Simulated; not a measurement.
# LiSb7: one candidate of a structure search, part 3 of 3

Aim: relax a trial structure of LiSb7 and see where it ends.

DFT PBE, scalar-relativistic, plane waves, PAW. Earlier steps stand in the parts before.

## 5. A further run, with the input changed

Input file input.yaml:

```yaml
crystal:
  lattice:
    - [-2.09514186, 2.09514186, 6.94396729]
    - [2.09514186, -2.09514186, 6.94396729]
    - [2.09514186, 2.09514186, -6.94396729]
  atoms:
    - { symbol: Li, position: [0.0, 0.0, 0.0] }
    - { symbol: Sb, position: [0.5, 0.5, 0.5] }
    - { symbol: Sb, position: [0.0, 0.0, 0.5] }
    - { symbol: Sb, position: [0.5, 0.0, 0.0] }
    - { symbol: Sb, position: [0.0, 0.5, 0.0] }
    - { symbol: Sb, position: [0.1347030933, 0.1347030933, 0.0] }
    - { symbol: Sb, position: [0.8652969067, 0.8652969067, 0.0] }
    - { symbol: Sb, position: [0.5, 0.5, 0.0] }
basis:
  ecutwfc: 420
kpoints:
  mp_grid: { grid: [10, 10, 10] }
hamiltonian:
  xc: pbe
scf:
  occupations: { method: gaussian, width: 0.1 }
  max_iter: 75
output:
  forces: true
  eigenvalues: true
  stress: true
```

Command:

```sh
$ dft run input.yaml --threads 1 --pin off --max-ram 2560MiB --backend cpu --events-out ev --progress --plain --runs-dir out
```

Standard output, cut to the lines that bear on the results:

```text
Warning: RAYON_NUM_THREADS=1 ignored (pool sized by the plan → 1); use --threads N
[...]
Pseudopotentials: kind: paw
Pseudopotential: Li, paw, valence charge 3, recommended cutoff 420 eV (normal), Li.paw
Pseudopotential: Sb, paw, valence charge 15, recommended cutoff 420 eV (normal), Sb.paw
Functional definition: PBE
[...]
Crystal: 8 atoms, lattice volume = 121.925 Å³
[...]
  atom   5  Sb     0.00000000    -0.00000000     0.00000000
  atom   6  Sb    -0.00000000    -0.00000000   -39.49367082
  atom   7  Sb     0.00000000    -0.00000000    39.49367082
  atom   8  Sb     0.00000000    -0.00000000    -0.00000000
[...]
--- Stress (GPa, compression-positive) ---
      346.573241       0.000000       0.000000
        0.000000     346.573241       0.000000
       -0.000000      -0.000000     245.697458
  P = ⅓ Tr σ = 312.9480 GPa (3129.480 kbar)
--- Band table (eV; the first three rows and the last of 102) ---
[...]
```

Run time: 64 s. Hardware: 1 thread of Arm Neoverse V1, shared host; peak memory 0.75 GiB.

## 6. Can this result be trusted?

The program finished normally. It gives a pressure of 313 GPa and a largest force of 39.5 eV/Å, far from the sound run.

All distances are much too short, so cores begin to overlap. The shortest distance in the input is 1.87 Å, between atoms 1 (Li) and 7 (Sb).

Fix: use the intended lattice or bond lengths.

| run | ending | energy change | pressure (GPa) | gap (eV) | force (eV/Å) | cycles | time |
| --- | --- | --- | --- | --- | --- | --- | --- |
| step 4 | converged | 0 | 0.0 | 0.00 | 0.00 | - | 11 min |
| altered | converged | +10.81 eV/atom | 312.9 | 0.00 | 39.49 | 9 | 64 s |

Changing the structure moves the energy by +10.81 eV/atom, and the pressure goes from 0.0 to 312.9 GPa and the largest force goes from 0.00 to 39.49 eV/Å.

## 7. Results

The summary covers parts 1 to 3. Changes of volume or cell count from the first structure of part 1.

| quantity | value |
| --- | --- |
| symmetry at the end (tolerance 0.05 Å) | space group I4/mmm (No. 139) |
| conventional cell | a = 5.986 Å, b = 5.986 Å, c = 19.840 Å, α = 90.00°, β = 90.00°, γ = 90.00° |
| volume | 44.43 Å³/atom |
| energy over the elements | +0.60 eV/atom |
| gap on the mesh | none (metal) |

What this shows: The space group I4/mmm (No. 139) is kept, and the volume per atom grows by 42.2 % from the first guess. The formation energy is positive, so the separate elements lie lower. No finished test with a distortion of lower symmetry is shown, so the end may be a saddle point. The runs treat Sb without spin-orbit coupling.
